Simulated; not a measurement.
# C: one candidate structure, part 3 of 4

Where does C go from the start given, F type (C2/c, No. 15)?

DFT PBE, scalar-relativistic, plane waves, PAW.

### 4 The relaxation

Input file input.yaml:

```yaml
crystal:
  lattice:
    - [1.2343271106, 0.7126390896, 3.7267355186]
    - [-1.2343271106, 0.7126390896, 3.7267355186]
    - [0.0, -1.4252781792, 3.7267355186]
  atoms:
    - { symbol: C, position: [0.8331996603, 0.8331996603, 0.8331996603] }
    - { symbol: C, position: [0.1668003397, 0.1668003397, 0.1668003397] }
basis:
  ecutwfc: 420
kpoints:
  mp_grid: { grid: [18, 18, 18] }
hamiltonian:
  xc: pbe
scf:
  occupations: { method: gaussian, width: 0.02 }
output:
  forces: true
  stress: true
  eigenvalues: true
relax:
  adjacent_minimum: "off"
  f_tol: 0.01
  max_steps: 80
  cell: { stress_tol: 0.05 }
```

Log:

```text
Warning: RAYON_NUM_THREADS=1 ignored (pool sized by the plan → 1); use --threads N
basis.fft_grid_basis auto: the FFT boxes are laid along the combinations [[1, 0, -1], [0, 1, -1], [0, 0, 1]] of the cell's own vectors, 2.469, 2.469 and 3.990 Å long. The dense box has 18×18×27 points. Along the cell's own vectors, as sized, it would have 27×27×27, 2.25 times as many. Of the 12 symmetry operations that the crystal satisfies within crystal.symmetry.tolerance (time reversal apart; of a slab, those that keep its plane) the dense box along the cell's own vectors carries 12, and the one as laid loses 8 of those. basis.fft_grid_basis: typed keeps the cell's own vectors: state it where this run's energies or levels are differenced outside the engine with another run's, or held beside a run that keeps those vectors.
Engine: dft, x86_64-unknown-linux-gnu
Pseudopotentials: kind: paw
Pseudopotential: C, paw, valence charge 4, recommended cutoff 420 eV (normal), C.paw
Functional definition: PBE
  parameter kappa = 0.804
  parameter beta = 0.06672455060314922
  exchange = pbe_x(kappa = kappa, mu = beta*pi^2/3)
  correlation = pbe_c(beta = beta)
Crystal: 2 atoms, lattice volume = 19.669 Å³
Basis set: ecut = 420 eV, 367 PW (Γ), FFT grids on a1−a3, a2−a3, a3, exchange–correlation on 36×36×54 points (8 copies of the dense FFT grid, shifted against one another)
Bands: 8, of which v1, the nominal top of the filled ones, is band 4 counted from 1 (3 counted from 0)
Symmetry: 12 space group operations
Space group: R-3m (ITA 166), of the structure as read, at distance tolerance 2.7e-5 Å
k-points: 580 of 5832
Non-local potential: C, projectors of the file, l = 0: 2, l = 1: 2, l = 2: 1
PAW form: soft (Blöchl's): semilocal exchange-correlation on the pseudo side does not see the compensation charge
PAW one-centre angular grid: C, 110 points (default); XC on 64 Gauss nodes
Initial density: superposition of atomic densities (neutral atoms: chi_scale 0, normalization atom), corrected by the library's trained network
Initial wavefunctions: pseudopotential atomic-orbital guess
Functional: x = pbe(κ = 0.804, μ = 0.2195149727645171), c = pbe(β = 0.06672455060314922)
SCF iter   1: F=—  HF=-501.881474 eV  |F-HF|=—  |Δ(HF+E_count)|=         —  Δρ=3.48e-3  dr2=2.80e-3  ethr=1.77e-3  ⟨swp⟩=4.8  Hψ=31554  notcnv=0
preconditioner: auto → none  [insulator: Δε(μ)=0.337 eV  Ē_g=18.128 eV  σ=0.020 eV  W_gap=1.00  n_scr=2 (ndim 8)  ℏωp=23.7 eV  f_vac=0.109  D(μ)=0.00/eV (n_scr^D=0)  ε∞_Penn≈2.7]
SCF iter   2: F=—  HF=-501.881015 eV  |F-HF|=—  |Δ(HF+E_count)|=   4.59e-4  Δρ=1.50e-3  dr2=2.92e-4  ethr=3.50e-5  ⟨swp⟩=2.5  Hψ=12116  notcnv=0
SCF iter   3: F=—  HF=-501.881061 eV  |F-HF|=—  |Δ(HF+E_count)|=   4.58e-5  Δρ=3.29e-4  dr2=5.48e-6  ethr=3.65e-6  ⟨swp⟩=2.2  Hψ=8458  notcnv=0
SCF iter   4: F=—  HF=-501.881064 eV  |F-HF|=—  |Δ(HF+E_count)|=   3.42e-6  Δρ=4.90e-5  dr2=2.43e-7  ethr=6.85e-8  ⟨swp⟩=2.4  Hψ=6729  notcnv=0
iter 5 did not close the SCF: its close was put off for the readings that it lacked (scf_convergence_deferred on its scf_iter line)
SCF iter   5: F=-501.881064 eV  HF=-501.881064 eV  |F-HF|=1.12e-9  |Δ(HF+E_count)|=   1.65e-7  Δρ=2.83e-6  dr2=1.23e-9  ethr=3.04e-9  ⟨swp⟩=2.2  Hψ=6826  notcnv=0
SCF iter   6: F=-501.881064 eV  HF=-501.881064 eV  |F-HF|=1.08e-11  |Δ(HF+E_count)|=   1.27e-9  Δρ=2.80e-7  dr2=6.76e-12  ethr=1.54e-11  ⟨swp⟩=1.5  Hψ=14528  notcnv=0
the search or the solves at the SCF's close seem to have found levels that the self-consistency loop had missed (the run counts 1). By its estimate they hold under 1e-12 electrons; where the run keeps them, the occupations were computed again with them
SCF 1 converged in 6 iterations: F = -501.881064 eV  dr2 = 6.76e-12
relax step   1: F+E_penalty+E_count = -501.88106439 eV  Δ(F+E_penalty+E_count) = +0.000e0 eV  max|allowed force component| = 5.722e-2 eV/Å  Δτ_max = 0.0000 Å  P = -0.420 GPa  Ω = 19.669 Å³  (6 SCF iters, dr2 threshold 1.00e-7 eV, accepted)
Crystal: 2 atoms, lattice volume = 19.912 Å³
Initial density: handed on by an earlier stage of this run
Initial wavefunctions: those handed on with the density
iter 1 solved again at ethr=7.60e-6 eV; its pass at ethr=3.10e-3 eV (dr2=6.08e-4 eV) is discarded
SCF iter   1: F=—  HF=-501.881791 eV  |F-HF|=—  |Δ(HF+E_count)|=         —  Δρ=1.56e-3  dr2=6.07e-4  ethr=7.60e-6  ⟨swp⟩=1.9  Hψ=45638  notcnv=0
preconditioner: auto → none  [insulator: Δε(μ)=0.317 eV  Ē_g=18.073 eV  σ=0.020 eV  W_gap=1.00  n_scr=2 (ndim 8)  ℏωp=23.5 eV  f_vac=0.145  D(μ)=0.00/eV (n_scr^D=0)  ε∞_Penn≈2.7]
SCF iter   2: F=—  HF=-501.881619 eV  |F-HF|=—  |Δ(HF+E_count)|=   1.72e-4  Δρ=6.18e-4  dr2=5.62e-5  ethr=7.59e-6  ⟨swp⟩=2.8  Hψ=7483  notcnv=0
SCF iter   3: F=—  HF=-501.881611 eV  |F-HF|=—  |Δ(HF+E_count)|=   8.92e-6  Δρ=1.67e-4  dr2=1.93e-6  ethr=7.03e-7  ⟨swp⟩=2.9  Hψ=6992  notcnv=0
SCF iter   4: F=-501.881612 eV  HF=-501.881612 eV  |F-HF|=2.66e-9  |Δ(HF+E_count)|=   1.60e-6  Δρ=3.70e-6  dr2=9.15e-10  ethr=2.50e-9  ⟨swp⟩=6.3  Hψ=24282  notcnv=0
SCF 2 converged in 4 iterations: F = -501.881612 eV  dr2 = 9.15e-10
relax step   2: F+E_penalty+E_count = -501.88161218 eV  Δ(F+E_penalty+E_count) = -5.478e-4 eV  max|allowed force component| = 2.026e-2 eV/Å  Δτ_max = 0.0023 Å  P = -0.066 GPa  Ω = 19.912 Å³  energy of the carried Pulay correction = -7.352e-4 eV  (4 SCF iters, dr2 threshold 2.00e-7 eV, accepted)
Crystal: 2 atoms, lattice volume = 20.290 Å³
iter 1 solved again at ethr=2.03e-5 eV; its pass at ethr=3.10e-3 eV (dr2=1.62e-3 eV) is discarded
SCF iter   1: F=—  HF=-501.881705 eV  |F-HF|=—  |Δ(HF+E_count)|=         —  Δρ=2.28e-3  dr2=1.55e-3  ethr=2.03e-5  ⟨swp⟩=1.8  Hψ=45309  notcnv=0
preconditioner: auto → none  [insulator: Δε(μ)=0.277 eV  Ē_g=18.041 eV  σ=0.020 eV  W_gap=1.00  n_scr=2 (ndim 8)  ℏωp=23.3 eV  f_vac=0.160  D(μ)=0.00/eV (n_scr^D=0)  ε∞_Penn≈2.7]
SCF iter   2: F=—  HF=-501.881215 eV  |F-HF|=—  |Δ(HF+E_count)|=   4.90e-4  Δρ=8.47e-4  dr2=1.31e-4  ethr=1.94e-5  ⟨swp⟩=2.8  Hψ=8945  notcnv=0
SCF iter   3: F=—  HF=-501.881193 eV  |F-HF|=—  |Δ(HF+E_count)|=   2.25e-5  Δρ=2.45e-4  dr2=4.44e-6  ethr=1.63e-6  ⟨swp⟩=2.8  Hψ=8197  notcnv=0
SCF iter   4: F=-501.881196 eV  HF=-501.881196 eV  |F-HF|=4.90e-9  |Δ(HF+E_count)|=   3.64e-6  Δρ=5.58e-6  dr2=2.22e-9  ethr=2.50e-9  ⟨swp⟩=4.5  Hψ=24094  notcnv=0
SCF 3 converged in 4 iterations: F = -501.881196 eV  dr2 = 2.22e-9
relax step   3: F+E_penalty+E_count = -501.88119644 eV  Δ(F+E_penalty+E_count) = +4.157e-4 eV  max|allowed force component| = 7.800e-3 eV/Å  Δτ_max = 0.0004 Å  P = +0.183 GPa  Ω = 20.290 Å³  energy of the carried Pulay correction = -1.861e-3 eV  (4 SCF iters, dr2 threshold 2.00e-7 eV, accepted)
[... from here on, the SCF cycles and remarks between the steps are left out ...]
relax step   4: F+E_penalty+E_count = -501.88107213 eV  Δ(F+E_penalty+E_count) = +1.243e-4 eV  max|allowed force component| = 1.288e-3 eV/Å  Δτ_max = 0.0002 Å  P = +0.035 GPa  Ω = 20.337 Å³  energy of the carried Pulay correction = -2.001e-3 eV  (3 SCF iters, dr2 threshold 1.56e-7 eV, accepted)
relax step   5: F+E_penalty+E_count = -501.88106452 eV  Δ(F+E_penalty+E_count) = +7.609e-6 eV  max|allowed force component| = 4.564e-5 eV/Å  Δτ_max = 0.0000 Å  P = +0.001 GPa  Ω = 20.340 Å³  energy of the carried Pulay correction = -2.009e-3 eV  (3 SCF iters, dr2 threshold 6.92e-9 eV, accepted)
relax step   6: F+E_penalty+E_count = -501.88416565 eV  Δ(F+E_penalty+E_count) = -3.101e-3 eV  max|allowed force component| = 9.530e-5 eV/Å  Δτ_max = 0.0000 Å  P = +0.202 GPa  Ω = 20.340 Å³  stress off target by 4.74e-1 GPa  SCF on the basis re-selected at this cell (its energy is not comparable with the rows above)  (5 SCF iters)
relax step   7: F+E_penalty+E_count = -501.88357865 eV  Δ(F+E_penalty+E_count) = +5.870e-4 eV  max|allowed force component| = 6.042e-3 eV/Å  Δτ_max = 0.0002 Å  P = -0.036 GPa  Ω = 20.751 Å³  energy of the carried Pulay correction = -1.404e-3 eV  (4 SCF iters, dr2 threshold 2.00e-7 eV, accepted)
relax step   8: F+E_penalty+E_count = -501.88307082 eV  Δ(F+E_penalty+E_count) = +5.078e-4 eV  max|allowed force component| = 3.693e-4 eV/Å  Δτ_max = 0.0002 Å  P = +0.026 GPa  Ω = 20.923 Å³  energy of the carried Pulay correction = -2.038e-3 eV  (4 SCF iters, dr2 threshold 7.88e-8 eV, accepted)
relax step   9: F+E_penalty+E_count = -501.88286822 eV  Δ(F+E_penalty+E_count) = +2.026e-4 eV  max|allowed force component| = 1.944e-4 eV/Å  Δτ_max = 0.0000 Å  P = +0.001 GPa  Ω = 20.979 Å³  energy of the carried Pulay correction = -2.248e-3 eV  (5 SCF iters, accepted)
relax step  10: F+E_penalty+E_count = -501.88559368 eV  Δ(F+E_penalty+E_count) = -2.725e-3 eV  max|allowed force component| = 3.607e-4 eV/Å  Δτ_max = 0.0000 Å  P = +0.083 GPa  Ω = 20.979 Å³  stress off target by 2.59e-1 GPa  SCF on the basis re-selected at this cell (its energy is not comparable with the rows above)  (5 SCF iters)
relax step  11: F+E_penalty+E_count = -501.88481452 eV  Δ(F+E_penalty+E_count) = +7.792e-4 eV  max|allowed force component| = 2.743e-4 eV/Å  Δτ_max = 0.0000 Å  P = +0.032 GPa  Ω = 21.316 Å³  energy of the carried Pulay correction = -1.130e-3 eV  (4 SCF iters, dr2 threshold 1.68e-7 eV, accepted)
relax step  12: F+E_penalty+E_count = -501.88435892 eV  Δ(F+E_penalty+E_count) = +4.556e-4 eV  max|allowed force component| = 8.274e-5 eV/Å  Δτ_max = 0.0000 Å  P = -0.001 GPa  Ω = 21.451 Å³  energy of the carried Pulay correction = -1.616e-3 eV  (5 SCF iters, dr2 threshold 1.37e-8 eV, accepted)
relax step  13: F+E_penalty+E_count = -501.88619097 eV  Δ(F+E_penalty+E_count) = -1.832e-3 eV  max|allowed force component| = 1.378e-4 eV/Å  Δτ_max = 0.0000 Å  P = +0.035 GPa  Ω = 21.451 Å³  stress off target by 1.52e-1 GPa  SCF on the basis re-selected at this cell (its energy is not comparable with the rows above)  (5 SCF iters)
relax step  14: F+E_penalty+E_count = -501.88577549 eV  Δ(F+E_penalty+E_count) = +4.155e-4 eV  max|allowed force component| = 5.107e-5 eV/Å  Δτ_max = 0.0000 Å  P = +0.026 GPa  Ω = 21.617 Å³  energy of the carried Pulay correction = -5.333e-4 eV  (4 SCF iters, dr2 threshold 5.74e-8 eV, accepted)
relax step  15: F+E_penalty+E_count = -501.88526310 eV  Δ(F+E_penalty+E_count) = +5.124e-4 eV  max|allowed force component| = 1.960e-6 eV/Å  Δτ_max = 0.0000 Å  P = +0.004 GPa  Ω = 21.780 Å³  energy of the carried Pulay correction = -1.083e-3 eV  (5 SCF iters, dr2 threshold 1.41e-8 eV, accepted)
relax step  16: F+E_penalty+E_count = -501.88644198 eV  Δ(F+E_penalty+E_count) = -1.179e-3 eV  max|allowed force component| = 6.724e-6 eV/Å  Δτ_max = 0.0000 Å  P = +0.026 GPa  Ω = 21.780 Å³  stress off target by 9.44e-2 GPa  SCF on the basis re-selected at this cell (its energy is not comparable with the rows above)  (4 SCF iters)
relax step  17: F+E_penalty+E_count = -501.88587316 eV  Δ(F+E_penalty+E_count) = +5.688e-4 eV  max|allowed force component| = 4.307e-5 eV/Å  Δτ_max = 0.0000 Å  P = +0.003 GPa  Ω = 21.979 Å³  energy of the carried Pulay correction = -6.353e-4 eV  (5 SCF iters, dr2 threshold 2.23e-8 eV, accepted)
relax step  18: F+E_penalty+E_count = -501.88577816 eV  Δ(F+E_penalty+E_count) = +9.499e-5 eV  max|allowed force component| = 1.384e-5 eV/Å  Δτ_max = 0.0000 Å  P = -0.000 GPa  Ω = 22.008 Å³  energy of the carried Pulay correction = -7.314e-4 eV  (5 SCF iters, accepted)
relax step  19: F+E_penalty+E_count = -501.88654857 eV  Δ(F+E_penalty+E_count) = -7.704e-4 eV  max|allowed force component| = 5.576e-5 eV/Å  Δτ_max = 0.0000 Å  P = +0.013 GPa  Ω = 22.008 Å³  stress off target by 6.18e-2 GPa  SCF on the basis re-selected at this cell (its energy is not comparable with the rows above)  (4 SCF iters)
relax step  20: F+E_penalty+E_count = -501.88612381 eV  Δ(F+E_penalty+E_count) = +4.248e-4 eV  max|allowed force component| = 1.075e-4 eV/Å  Δτ_max = 0.0000 Å  P = +0.001 GPa  Ω = 22.153 Å³  energy of the carried Pulay correction = -4.556e-4 eV  (5 SCF iters, dr2 threshold 9.53e-9 eV, accepted)
iter 1 solved again at ethr=8.21e-8 eV; its pass at ethr=3.10e-3 eV (dr2=6.57e-6 eV) is discarded
SCF iter   1: F=—  HF=-501.886604 eV  |F-HF|=—  |Δ(HF+E_count)|=         —  Δρ=4.66e-5  dr2=6.89e-8  ethr=8.21e-8  ⟨swp⟩=3.1  Hψ=47185  notcnv=0
preconditioner: auto → none  [insulator: Δε(μ)=0.146 eV  Ē_g=17.893 eV  σ=0.020 eV  W_gap=1.00  n_scr=2 (ndim 8)  ℏωp=22.3 eV  f_vac=0.227  D(μ)=0.00/eV (n_scr^D=0)  ε∞_Penn≈2.6]
SCF iter   2: F=—  HF=-501.886613 eV  |F-HF|=—  |Δ(HF+E_count)|=   9.47e-6  Δρ=2.34e-5  dr2=1.47e-8  ethr=8.62e-10  ⟨swp⟩=2.2  Hψ=7273  notcnv=0
SCF iter   3: F=—  HF=-501.886613 eV  |F-HF|=—  |Δ(HF+E_count)|=   8.71e-8  Δρ=2.43e-6  dr2=2.06e-10  ethr=1.84e-10  ⟨swp⟩=2.2  Hψ=6888  notcnv=0
SCF iter   4: F=-501.886613 eV  HF=-501.886613 eV  |F-HF|=4.92e-11  |Δ(HF+E_count)|=   1.02e-9  Δρ=2.85e-7  dr2=7.00e-12  ethr=1.00e-12  ⟨swp⟩=6.7  Hψ=18693  notcnv=0
SCF 21 converged in 4 iterations: F = -501.886613 eV  dr2 = 7.00e-12
relax step  21: F+E_penalty+E_count = -501.88661347 eV  Δ(F+E_penalty+E_count) = -4.897e-4 eV  max|allowed force component| = 9.371e-5 eV/Å  Δτ_max = 0.0000 Å  P = +0.010 GPa  Ω = 22.153 Å³  stress off target by 4.44e-2 GPa  SCF on the basis re-selected at this cell (its energy is not comparable with the rows above)  (4 SCF iters)
basis re-selected at this cell: Δ(F+E_penalty+E_count) = -4.897e-4 eV, ΔP = +0.009 GPa vs the last step (what re-selecting the basis moved, of the pressure what is left beyond the Pulay correction that the steps carried, after the strain that the cell walked since its last selection, with what the two solves' SCF thresholds leave and, on support functions, any second-order correction that the steps lacked; it is no measure of the basis error at this ecutwfc). This SCF's stress stands 4.44e-2 GPa from its target on what of the cell is left free (relax.cell.stress_tol is 5.00e-2 GPa) and its largest allowed force component is 9.37e-5 eV/Å (relax.f_tol is 1.00e-2 eV/Å): within both
SCF converged after 4 iterations
Free energy (F): -501.886613 eV
Harris-Foulkes:  -501.886613 eV  (|F-HF|=4.92e-11)
Internal energy: -501.886613 eV  (E = F + TS)
E sigma→0 (E₀):  -501.886613 eV
Fermi energy:    4.725700 eV
--- Per-component energies (eV) ---
  E_band       = -35.357364
  E_kinetic    = 181.601616
  E_local      = -442.652702  (includes V_loc(G=0)·N_el)
  E_nonlocal   = 54.568305
  E_hartree    = 151.730594
  E_xc         = -95.921694
  E_vxc        = -118.742291  (∫ρ·V_xc dr)
  E_paw        = -198.676774  (= ΣΔE_a)
  E_vpaw       = -13.593466  (= ΣTr[D̂ρ^β])
  E_aug_tail   = 0.000015  (compensation charges beyond the density's cutoff)
  E_ewald      = -152.535974
  E_smearing   = -0.000000  (= −TS)
  E_closure    = 0.000000  (closes the sum)
  Σ components = -501.886613   (vs F -501.886613, Δ=0.00e0)
--- Forces (eV/Å), atoms counted from 1 ---
  atom   1  C     -0.00000000    -0.00000000     0.00009371
  atom   2  C      0.00000000     0.00000000    -0.00009371
  max |Σ_I F_I| component: 0.00e0 eV/Å
--- Stress (GPa, compression-positive) ---
       -0.007910       0.000000      -0.000000
        0.000000      -0.007910       0.000000
       -0.000000       0.000000       0.044428
  P = ⅓ Tr σ = 0.0095 GPa (0.095 kbar)
--- Band table (eV; the first three rows and the last of 580) ---
  k-point 0: bands = ["-14.8098", "-2.6184", "1.6801", "1.6801", "7.8493", "13.0520", "13.0520", "16.1128"]
  k-point 1: bands = ["-14.7367", "-2.5343", "1.3824", "1.5239", "7.9519", "13.0911", "13.3658", "15.8587"]
  k-point 2: bands = ["-14.5178", "-2.2824", "0.5646", "1.1086", "8.2600", "13.1341", "14.2511", "15.1356"]
  k-point 579: bands = ["-14.7687", "-3.1468", "1.6797", "1.6797", "11.2798", "13.0453", "13.0453", "15.4833"]
--- Relaxed structure (15 steps of the walk, 15 accepted, 6 SCFs on fresh bases) ---
  F+E_penalty+E_count = -501.88661347 eV   max|allowed force component| = 9.371e-5 eV/Å   (the final SCF, on the basis selected at the relaxed cell)
  cell:  # Å, volume = 22.1534 Å³
    - [1.2332673518785529, 0.7120272375898594, 4.204706081056699]
    - [-1.2332673518785529, 0.7120272375898594, 4.204706081056699]
    - [1.3636631503731141e-32, -1.4240544751797184, 4.204706081056699]
  atoms:
    - { symbol: C, position: [0.8333394635828962, 0.8333394635828962, 0.8333394635828961] }
    - { symbol: C, position: [0.16666053641710385, 0.16666053641710385, 0.16666053641710388] }
```

Wall time 1.9 min (1 thread of an x86-64 CPU, shared host); peak memory 0.49 GiB.

Relaxation path:

```csv
step,energy from step 1 (eV/cell),largest force component (eV/Å),pressure (GPa),volume (Å³)
1,0.0000,0.0572,-0.42,19.67
2,-0.0005,0.0203,-0.07,19.91
3,-0.0001,0.0078,0.18,20.29
4,0.0000,0.0013,0.04,20.34
5,0.0000,0.0000,0.00,20.34
6,-0.0031,0.0001,0.20,20.34
7,-0.0025,0.0060,-0.04,20.75
8,-0.0020,0.0004,0.03,20.92
9,-0.0018,0.0002,0.00,20.98
10,-0.0045,0.0004,0.08,20.98
11,-0.0038,0.0003,0.03,21.32
12,-0.0033,0.0001,0.00,21.45
13,-0.0051,0.0001,0.03,21.45
14,-0.0047,0.0001,0.03,21.62
15,-0.0042,0.0000,0.00,21.78
16,-0.0054,0.0000,0.03,21.78
17,-0.0048,0.0000,0.00,21.98
18,-0.0047,0.0000,0.00,22.01
19,-0.0055,0.0001,0.01,22.01
20,-0.0051,0.0001,0.00,22.15
21,-0.0055,0.0001,0.01,22.15
```

Step 1 is the start. Steps 6, 10, 13, 16, 19, 21 each repeat the geometry before them on a plane-wave basis chosen anew, so the energy can jump there without any move. The walk judges its steps with a correction for the finite basis (Pulay term) that this column leaves out, so accepted steps can climb here and lower ones be refused.

Lengths and angles in the start's conventional setting:

|  | before | after | change |
| --- | --- | --- | --- |
| a (Å) | 2.469 | 2.467 | -0.1 % |
| b (Å) | 2.469 | 2.467 | -0.1 % |
| c (Å) | 11.180 | 12.614 | +12.8 % |
| volume (Å³/atom) | 9.83 | 11.08 | +12.6 % |
| shortest distance (Å) | 1.425 | 1.424 | -0.1 % |
| space group (0.01 Å) | R-3m | R-3m | same |

The end holds layers, chains or molecules that no bond joins, and this functional has no dispersion term, so the space between them comes out too large.

The run keeps the 12 symmetry operations of the start, so it could not have lowered the symmetry.

[end of part 3 of 4]
